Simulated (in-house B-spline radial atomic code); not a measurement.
**Fr³⁺ in a hard spherical wall**

Wanted: the cost of confining Fr³⁺, radius by radius. More than one configuration is followed.

The numbers are computed with in-house B-spline radial atomic code version 1 (scalar-relativistic (spin-free one-electron X2C) Hartree-Fock, spin-polarised, average of configuration, Fermi nucleus, basis-set limit), except any that are marked as measured or tabulated.

**1. Starting point**

```
element       : francium (Z = 87)
charge        : +3
electrons     : 84
configuration : [Xe] 4f14 5d10 6s2 6p4
Hamiltonian   : scalar-relativistic (X2C)
nucleus       : Fermi, rms radius 5.695 fm
```

The outer shells:

[Xe] 4f14 5d10 6s2 6p4
```
[Xe] core
4f [↑↓][↑↓][↑↓][↑↓][↑↓][↑↓][↑↓]
5d [↑↓][↑↓][↑↓][↑↓][↑↓]
6s [↑↓]
6p [↑↓][↑ ][↑ ]
```

Where spins are not typed, each open shell is filled with up spins first.

The run's settings:

```ini
Z = 87
electrons = 84.0
configuration = [Xe] 4f14 5d10 6s2 6p4
hamiltonian = x2c
method = hf
spin_polarised = True
nucleus = fermi
rms_radius = 5.6951
mass_number = 223
atomic_mass = 223.019734241
speed_of_light = 137.035999084
```

The reference is known from an earlier run: -24256.580412 hartree in all. Up to eight levels, counted from the top:

```
orbital  occupation  energy (eV)  <r> (bohr)
  5p up           3      -195.70      0.8474
5p down           3      -195.11      0.8486
  5d up           5      -96.798       1.032
5d down           5      -96.277       1.024
  6s up           1      -64.045       1.749
6s down           1      -58.527       1.731
  6p up           3      -42.731       2.071
6p down           1      -39.973       2.095
```

**2. Wall at 8.35 bohr, configuration [Xe] 4f14 5d10 6s2 6p4**

Changes to the settings of step 1:

```diff
@@ -11 +11,2 @@
 speed_of_light = 137.035999084
+wall_radius = 8.35
```

Main fields of the result record, rounded:

```text
{
  "status": "converged",
  "scf [iteration, energy, orbital gradient]": [
    [1, -24254.314268, 1.15],
    [2, -24256.4931224, 0.0694],
    [3, -24256.5666405, 0.0283],
    [4, -24256.5779504, 0.0127],
    [5, -24256.5802532, 0.00247],
    [6, -24256.5804036, 0.000423],
    [7, -24256.5804109, 0.000128],
    [8, -24256.5804117, 1.44e-05],
    [9, -24256.5804117, 2.17e-06],
    [10, -24256.5804117, 3.68e-07]
  ],
  "energy [hartree]": {"total": -24256.5804117, "kinetic": 28914.0001149, "nuclear": -61879.1976166, "coulomb": 9139.8806822, "exact_exchange": -431.263592215},
  "orbitals [hartree, bohr; first row names the columns]": [
    ["name", "occ", "eps", "<r>"],
    ["1s up", 1.0, -3739.0283, 0.01389],
    ["1s down", 1.0, -3739.0235, 0.01389],
    ["2s up", 1.0, -690.95701, 0.061214],
    ["2s down", 1.0, -690.95532, 0.061214],
    ["2p up", 3.0, -588.03864, 0.056438],
    ["2p down", 3.0, -588.03438, 0.056439],
    ["3s up", 1.0, -174.13101, 0.15958],
    ["3s down", 1.0, -174.12708, 0.15958],
    ["3p up", 3.0, -144.58081, 0.16227],
    ["3p down", 3.0, -144.57495, 0.16227],
    ["3d up", 5.0, -114.88568, 0.14841],
    ["3d down", 5.0, -114.8835, 0.14841],
    ["4s up", 1.0, -44.491259, 0.3498],
    ["4s down", 1.0, -44.483, 0.34982],
    ["4p up", 3.0, -34.61415, 0.37268],
    ["4p down", 3.0, -34.604386, 0.37272],
    ["4d up", 5.0, -23.294654, 0.39018],
    ["4d down", 5.0, -23.289933, 0.39014],
    ["5s up", 1.0, -10.226168, 0.75589],
    ["5s down", 1.0, -10.20349, 0.75663],
    ["5p up", 3.0, -7.1917155, 0.84736],
    ["5p down", 3.0, -7.1700523, 0.84859],
    ["4f up", 7.0, -11.143178, 0.39637],
    ["4f down", 7.0, -11.139665, 0.39633],
    ["5d up", 5.0, -3.5572499, 1.0324],
    ["5d down", 5.0, -3.5381185, 1.0241],
    ["6s up", 1.0, -2.3536185, 1.749],
    ["6s down", 1.0, -2.1508398, 1.7313],
    ["6p up", 3.0, -1.5703198, 2.0713],
    ["6p down", 1.0, -1.4689806, 2.095]
  ],
  "sum_r [bohr^k]": {"-1": 744.6519, "1": 44.32395, "2": 50.29636},
  "energy_minus_base [hartree]": 6.93842594e-07
}
```

Run time: 0.51 s. Hardware: 1 thread, shared host.

energy_minus_base is the energy less that of the reference run.

**3. Wall at 3.82 bohr, configuration [Xe] 4f14 5d10 6s2 6p4**

Changes to the settings of step 2:

```diff
@@ -11,2 +11,2 @@
 speed_of_light = 137.035999084
-wall_radius = 8.35
+wall_radius = 3.82
```

From the record:

```text
{
  "status": "converged",
  "scf [iteration, energy, orbital gradient]": [
    [1, -24254.6239867, 1.15],
    [2, -24256.325651, 0.0729],
    [3, -24256.3789061, 0.0281],
    [4, -24256.3856786, 0.0125],
    [5, -24256.3869291, 0.00226],
    [6, -24256.3870023, 0.000303],
    [7, -24256.3870043, 7.62e-05],
    [8, -24256.3870045, 3.33e-05],
    [9, -24256.3870045, 2.49e-06],
    [10, -24256.3870045, 1.29e-07]
  ],
  "energy [hartree]": {"total": -24256.3870045, "kinetic": 28915.6420173, "nuclear": -61888.3745783, "coulomb": 9147.73796417, "exact_exchange": -431.392407595},
  "orbitals [hartree, bohr; first row names the columns]": [
    ["name", "occ", "eps", "<r>"],
    ["1s up", 1.0, -3738.9244, 0.01389],
    ["1s down", 1.0, -3738.9191, 0.01389],
    ["2s up", 1.0, -690.85642, 0.061214],
    ["2s down", 1.0, -690.85451, 0.061214],
    ["2p up", 3.0, -587.93801, 0.056438],
    ["2p down", 3.0, -587.93328, 0.056439],
    ["3s up", 1.0, -174.03259, 0.15958],
    ["3s down", 1.0, -174.02819, 0.15958],
    ["3p up", 3.0, -144.48255, 0.16227],
    ["3p down", 3.0, -144.47606, 0.16227],
    ["3d up", 5.0, -114.78676, 0.14841],
    ["3d down", 5.0, -114.78433, 0.14841],
    ["4s up", 1.0, -44.395017, 0.34981],
    ["4s down", 1.0, -44.385795, 0.34983],
    ["4p up", 3.0, -34.518192, 0.37268],
    ["4p down", 3.0, -34.507358, 0.37273],
    ["4d up", 5.0, -23.198, 0.3902],
    ["4d down", 5.0, -23.192747, 0.39016],
    ["5s up", 1.0, -10.136818, 0.75593],
    ["5s down", 1.0, -10.111574, 0.75676],
    ["5p up", 3.0, -7.1033106, 0.84767],
    ["5p down", 3.0, -7.0792887, 0.84907],
    ["4f up", 7.0, -11.04656, 0.39642],
    ["4f down", 7.0, -11.042653, 0.39637],
    ["5d up", 5.0, -3.4719572, 1.0351],
    ["5d down", 5.0, -3.4506894, 1.026],
    ["6s up", 1.0, -2.299407, 1.7223],
    ["6s down", 1.0, -2.0837358, 1.7071],
    ["6p up", 3.0, -1.4903541, 1.952],
    ["6p down", 1.0, -1.3818153, 1.9584]
  ],
  "sum_r [bohr^k]": {"-1": 744.7574, "1": 43.80524, "2": 47.54764},
  "energy_minus_base [hartree]": 0.193407848
}
```

Wall time 0.49 s (1 thread, shared host).

**4. Wall at 1.66 bohr, configuration [Xe] 4f14 5d10 6s2 6p4**

Changes to the settings of step 3:

```diff
@@ -11,2 +11,2 @@
 speed_of_light = 137.035999084
-wall_radius = 3.82
+wall_radius = 1.66
```

From the record:

```text
{
  "status": "converged",
  "scf [iteration, energy, orbital gradient]": [
    [1, -24215.5521865, 1.18],
    [2, -24217.8501156, 0.259],
    [3, -24218.8053334, 0.0338],
    [4, -24218.8296459, 0.0127],
    [5, -24218.8303609, 0.00465],
    [6, -24218.8306325, 0.00139],
    [7, -24218.8306525, 1.93e-05],
    [8, -24218.8306525, 5.68e-06],
    [9, -24218.8306525, 9.23e-08]
  ],
  "energy [hartree]": {"total": -24218.8306525, "kinetic": 29073.5660809, "nuclear": -62278.5698437, "coulomb": 9423.46541623, "exact_exchange": -437.292305902},
  "orbitals [hartree, bohr; first row names the columns]": [
    ["name", "occ", "eps", "<r>"],
    ["1s up", 1.0, -3734.5875, 0.01389],
    ["1s down", 1.0, -3734.5541, 0.01389],
    ["2s up", 1.0, -686.77763, 0.061223],
    ["2s down", 1.0, -686.76005, 0.061222],
    ["2p up", 3.0, -583.84302, 0.056447],
    ["2p down", 3.0, -583.80925, 0.056449],
    ["3s up", 1.0, -170.24439, 0.15964],
    ["3s down", 1.0, -170.2148, 0.15964],
    ["3p up", 3.0, -140.69519, 0.16234],
    ["3p down", 3.0, -140.65401, 0.16236],
    ["3d up", 5.0, -110.94748, 0.14853],
    ["3d down", 5.0, -110.92777, 0.14853],
    ["4s up", 1.0, -40.921565, 0.35039],
    ["4s down", 1.0, -40.86288, 0.35051],
    ["4p up", 3.0, -31.067209, 0.37386],
    ["4p down", 3.0, -31.001633, 0.37416],
    ["4d up", 5.0, -19.742684, 0.39304],
    ["4d down", 5.0, -19.705326, 0.3929],
    ["5s up", 1.0, -7.5127668, 0.76018],
    ["5s down", 1.0, -7.3994435, 0.76336],
    ["5p up", 3.0, -4.5307469, 0.83501],
    ["5p down", 3.0, -4.426855, 0.84055],
    ["4f up", 7.0, -7.5854058, 0.40398],
    ["4f down", 7.0, -7.5591905, 0.40375],
    ["5d up", 5.0, -0.71446644, 0.92374],
    ["5d down", 5.0, -0.65172064, 0.92172],
    ["6s up", 1.0, 2.7830248, 1.0465],
    ["6s down", 1.0, 3.1497295, 1.0421],
    ["6p up", 3.0, 5.15294, 1.0301],
    ["6p down", 1.0, 5.3291942, 1.0248]
  ],
  "sum_r [bohr^k]": {"-1": 749.2659, "1": 37.77781, "2": 28.75033},
  "energy_minus_base [hartree]": 37.7497599
}
```

Wall time 0.38 s (1 thread, shared host).

**5. Wall at 8.35 bohr, configuration [Xe] 4f14 5d10 6s2 6p3 6d1**

The run's settings:

```ini
Z = 87
electrons = 84.0
configuration = [Xe] 4f14 5d10 6s2 6p3 6d1
hamiltonian = x2c
method = hf
spin_polarised = True
nucleus = fermi
rms_radius = 5.6951
mass_number = 223
atomic_mass = 223.019734241
speed_of_light = 137.035999084
wall_radius = 8.35
```

From the record:

```text
{
  "status": "converged",
  "scf [iteration, energy, orbital gradient]": [
    [1, -24253.7079467, 1.15],
    [2, -24255.9342484, 0.0694],
    [3, -24256.0075261, 0.0283],
    [4, -24256.0190507, 0.0127],
    [5, -24256.0214974, 0.00249],
    [6, -24256.0216435, 0.000417],
    [7, -24256.021649, 0.000104],
    [8, -24256.0216494, 1.88e-05],
    [9, -24256.0216494, 4.75e-06],
    [10, -24256.0216494, 3.77e-07]
  ],
  "energy [hartree]": {"total": -24256.0216494, "kinetic": 28913.2987162, "nuclear": -61869.8318, "coulomb": 9131.79660999, "exact_exchange": -431.285175617},
  "orbitals [hartree, bohr; first row names the columns]": [
    ["name", "occ", "eps", "<r>"],
    ["1s up", 1.0, -3739.1359, 0.01389],
    ["1s down", 1.0, -3739.1288, 0.01389],
    ["2s up", 1.0, -691.05897, 0.061214],
    ["2s down", 1.0, -691.05515, 0.061214],
    ["2p up", 3.0, -588.14141, 0.056438],
    ["2p down", 3.0, -588.13349, 0.056439],
    ["3s up", 1.0, -174.23178, 0.15958],
    ["3s down", 1.0, -174.22541, 0.15958],
    ["3p up", 3.0, -144.68178, 0.16227],
    ["3p down", 3.0, -144.67231, 0.16227],
    ["3d up", 5.0, -114.98674, 0.14841],
    ["3d down", 5.0, -114.98209, 0.14841],
    ["4s up", 1.0, -44.592975, 0.3498],
    ["4s down", 1.0, -44.57911, 0.34982],
    ["4p up", 3.0, -34.715819, 0.37267],
    ["4p down", 3.0, -34.699537, 0.37273],
    ["4d up", 5.0, -23.396738, 0.39016],
    ["4d down", 5.0, -23.387274, 0.39011],
    ["5s up", 1.0, -10.331354, 0.75574],
    ["5s down", 1.0, -10.291256, 0.7569],
    ["5p up", 3.0, -7.2967911, 0.84698],
    ["5p down", 3.0, -7.2576317, 0.84855],
    ["4f up", 7.0, -11.244111, 0.39638],
    ["4f down", 7.0, -11.237467, 0.39629],
    ["5d up", 5.0, -3.6609832, 1.0314],
    ["5d down", 5.0, -3.6261031, 1.0195],
    ["6s up", 1.0, -2.456729, 1.7433],
    ["6s down", 1.0, -2.1354842, 1.704],
    ["6p up", 3.0, -1.6733143, 2.0542],
    ["6d up", 1.0, -0.90047973, 2.8694]
  ],
  "sum_r [bohr^k]": {"-1": 744.5446, "1": 44.98452, "2": 54.14425},
  "energy_minus_base [hartree]": 0.558762959
}
```

Run time: 0.5 s. Hardware: 1 thread, shared host.

**6. Wall at 3.82 bohr, configuration [Xe] 4f14 5d10 6s2 6p3 6d1**

Changes to the settings of step 5:

```diff
@@ -11,2 +11,2 @@
 speed_of_light = 137.035999084
-wall_radius = 8.35
+wall_radius = 3.82
```

From the record:

```text
{
  "status": "converged",
  "scf [iteration, energy, orbital gradient]": [
    [1, -24253.9344136, 1.15],
    [2, -24255.6151637, 0.0755],
    [3, -24255.6687561, 0.0281],
    [4, -24255.6754021, 0.0126],
    [5, -24255.6766867, 0.0023],
    [6, -24255.6767578, 0.00032],
    [7, -24255.6767595, 7.85e-05],
    [8, -24255.6767597, 3.14e-05],
    [9, -24255.6767597, 3.04e-06],
    [10, -24255.6767597, 1.88e-07]
  ],
  "energy [hartree]": {"total": -24255.6767597, "kinetic": 28915.4573759, "nuclear": -61883.6641605, "coulomb": 9143.99947544, "exact_exchange": -431.469450478},
  "orbitals [hartree, bohr; first row names the columns]": [
    ["name", "occ", "eps", "<r>"],
    ["1s up", 1.0, -3738.9774, 0.01389],
    ["1s down", 1.0, -3738.9696, 0.01389],
    ["2s up", 1.0, -690.90279, 0.061214],
    ["2s down", 1.0, -690.89756, 0.061214],
    ["2p up", 3.0, -587.98534, 0.056438],
    ["2p down", 3.0, -587.97561, 0.056439],
    ["3s up", 1.0, -174.0783, 0.15958],
    ["3s down", 1.0, -174.07088, 0.15958],
    ["3p up", 3.0, -144.52857, 0.16227],
    ["3p down", 3.0, -144.51773, 0.16227],
    ["3d up", 5.0, -114.83314, 0.14841],
    ["3d down", 5.0, -114.82708, 0.14841],
    ["4s up", 1.0, -44.443344, 0.34981],
    ["4s down", 1.0, -44.426955, 0.34984],
    ["4p up", 3.0, -34.566687, 0.37268],
    ["4p down", 3.0, -34.54773, 0.37275],
    ["4d up", 5.0, -23.247714, 0.39019],
    ["4d down", 5.0, -23.235659, 0.39014],
    ["5s up", 1.0, -10.193878, 0.75589],
    ["5s down", 1.0, -10.145543, 0.75723],
    ["5p up", 3.0, -7.1616279, 0.84735],
    ["5p down", 3.0, -7.1143766, 0.84924],
    ["4f up", 7.0, -11.094522, 0.39646],
    ["4f down", 7.0, -11.086269, 0.39636],
    ["5d up", 5.0, -3.53092, 1.035],
    ["5d down", 5.0, -3.4884308, 1.0217],
    ["6s up", 1.0, -2.3689995, 1.7249],
    ["6s down", 1.0, -2.0183605, 1.6896],
    ["6p up", 3.0, -1.5708766, 1.9511],
    ["6d up", 1.0, -0.66721903, 2.2411]
  ],
  "sum_r [bohr^k]": {"-1": 744.7035, "1": 44.04834, "2": 48.67514},
  "energy_minus_base [hartree]": 0.903652652
}
```

Wall time 0.45 s (1 thread, shared host).

**7. Wall at 1.66 bohr, configuration [Xe] 4f14 5d10 6s2 6p3 6d1**

Changes to the settings of step 6:

```diff
@@ -11,2 +11,2 @@
 speed_of_light = 137.035999084
-wall_radius = 3.82
+wall_radius = 1.66
```

From the record:

```text
{
  "status": "converged",
  "scf [iteration, energy, orbital gradient]": [
    [1, -24212.6133778, 1.18],
    [2, -24214.9400317, 0.261],
    [3, -24215.9203776, 0.035],
    [4, -24215.9449251, 0.0128],
    [5, -24215.9456855, 0.00453],
    [6, -24215.9459564, 0.00142],
    [7, -24215.9459773, 3.93e-05],
    [8, -24215.9459774, 7.04e-06],
    [9, -24215.9459774, 5.99e-07]
  ],
  "energy [hartree]": {"total": -24215.9459774, "kinetic": 29073.5929097, "nuclear": -62278.448231, "coulomb": 9426.35832458, "exact_exchange": -437.448980683},
  "orbitals [hartree, bohr; first row names the columns]": [
    ["name", "occ", "eps", "<r>"],
    ["1s up", 1.0, -3734.5795, 0.01389],
    ["1s down", 1.0, -3734.5288, 0.01389],
    ["2s up", 1.0, -686.73362, 0.061223],
    ["2s down", 1.0, -686.6866, 0.061221],
    ["2p up", 3.0, -583.80467, 0.056447],
    ["2p down", 3.0, -583.73189, 0.05645],
    ["3s up", 1.0, -170.20227, 0.15965],
    ["3s down", 1.0, -170.14894, 0.15965],
    ["3p up", 3.0, -140.65513, 0.16235],
    ["3p down", 3.0, -140.58299, 0.16238],
    ["3d up", 5.0, -110.91014, 0.14853],
    ["3d down", 5.0, -110.8607, 0.14854],
    ["4s up", 1.0, -40.904348, 0.3504],
    ["4s down", 1.0, -40.795507, 0.35062],
    ["4p up", 3.0, -31.051457, 0.3739],
    ["4p down", 3.0, -30.932551, 0.3743],
    ["4d up", 5.0, -19.73557, 0.39306],
    ["4d down", 5.0, -19.649915, 0.39292],
    ["5s up", 1.0, -7.5354648, 0.75967],
    ["5s down", 1.0, -7.3221567, 0.76542],
    ["5p up", 3.0, -4.5521202, 0.8344],
    ["5p down", 3.0, -4.3585058, 0.84117],
    ["4f up", 7.0, -7.5667314, 0.4043],
    ["4f down", 7.0, -7.5101477, 0.40386],
    ["5d up", 5.0, -0.73793522, 0.92439],
    ["5d down", 5.0, -0.6074832, 0.92145],
    ["6s up", 1.0, 2.7203303, 1.0482],
    ["6s down", 1.0, 3.3406281, 1.0398],
    ["6p up", 3.0, 5.0619193, 1.0314],
    ["6d up", 1.0, 8.2087055, 0.99115]
  ],
  "sum_r [bohr^k]": {"-1": 749.2648, "1": 37.75479, "2": 28.71401},
  "energy_minus_base [hartree]": 40.634435
}
```

It took 0.43 s on 1 thread, shared host.

**8. Wall at 8.35 bohr, configuration [Kr] 4d10 4f14 5s2 5p5 5d10 6s2 6p4 6d1**

The run's settings:

```ini
Z = 87
electrons = 84.0
configuration = [Kr] 4d10 4f14 5s2 5p5 5d10 6s2 6p4 6d1
hamiltonian = x2c
method = hf
spin_polarised = True
nucleus = fermi
rms_radius = 5.6951
mass_number = 223
atomic_mass = 223.019734241
speed_of_light = 137.035999084
wall_radius = 8.35
```

From the record:

```text
{
  "status": "converged",
  "scf [iteration, energy, orbital gradient]": [
    [1, -24247.3978558, 1.15],
    [2, -24250.2703261, 0.0892],
    [3, -24250.437649, 0.0295],
    [4, -24250.4593933, 0.0127],
    [5, -24250.4630458, 0.00309],
    [6, -24250.4633284, 0.000579],
    [7, -24250.4633365, 0.000212],
    [8, -24250.4633377, 5.65e-05],
    [9, -24250.4633378, 7.16e-06],
    [10, -24250.4633378, 4.75e-07]
  ],
  "energy [hartree]": {"total": -24250.4633378, "kinetic": 28907.0237753, "nuclear": -61828.8530294, "coulomb": 9100.79470054, "exact_exchange": -429.428784341},
  "orbitals [hartree, bohr; first row names the columns]": [
    ["name", "occ", "eps", "<r>"],
    ["1s up", 1.0, -3739.6093, 0.01389],
    ["1s down", 1.0, -3739.5877, 0.01389],
    ["2s up", 1.0, -691.49995, 0.061214],
    ["2s down", 1.0, -691.48639, 0.061213],
    ["2p up", 3.0, -588.58645, 0.056437],
    ["2p down", 3.0, -588.56178, 0.056438],
    ["3s up", 1.0, -174.65523, 0.15958],
    ["3s down", 1.0, -174.63509, 0.15958],
    ["3p up", 3.0, -145.10577, 0.16226],
    ["3p down", 3.0, -145.07739, 0.16228],
    ["3d up", 5.0, -115.41095, 0.1484],
    ["3d down", 5.0, -115.39616, 0.1484],
    ["4s up", 1.0, -45.008132, 0.34972],
    ["4s down", 1.0, -44.960505, 0.34983],
    ["4p up", 3.0, -35.128547, 0.37257],
    ["4p down", 3.0, -35.074285, 0.37304],
    ["4d up", 5.0, -23.807424, 0.38999],
    ["4d down", 5.0, -23.774021, 0.38972],
    ["4f up", 7.0, -11.650282, 0.39596],
    ["4f down", 7.0, -11.626542, 0.39538],
    ["5s up", 1.0, -10.700221, 0.7518],
    ["5s down", 1.0, -10.410245, 0.75223],
    ["5p up", 3.0, -7.6352234, 0.83946],
    ["5p down", 2.0, -7.4813348, 0.84104],
    ["5d up", 5.0, -3.936323, 1.0096],
    ["5d down", 5.0, -3.7868936, 1.0118],
    ["6s up", 1.0, -2.5581885, 1.6988],
    ["6s down", 1.0, -2.3141246, 1.6802],
    ["6p up", 3.0, -1.7336124, 1.9978],
    ["6p down", 1.0, -1.581377, 2.0134],
    ["6d up", 1.0, -0.9224297, 2.7909]
  ],
  "sum_r [bohr^k]": {"-1": 744.0755, "1": 45.62811, "2": 55.89682},
  "energy_minus_base [hartree]": 6.11707453
}
```

It took 0.59 s on 1 thread, shared host.

[end of part 1 of 2]
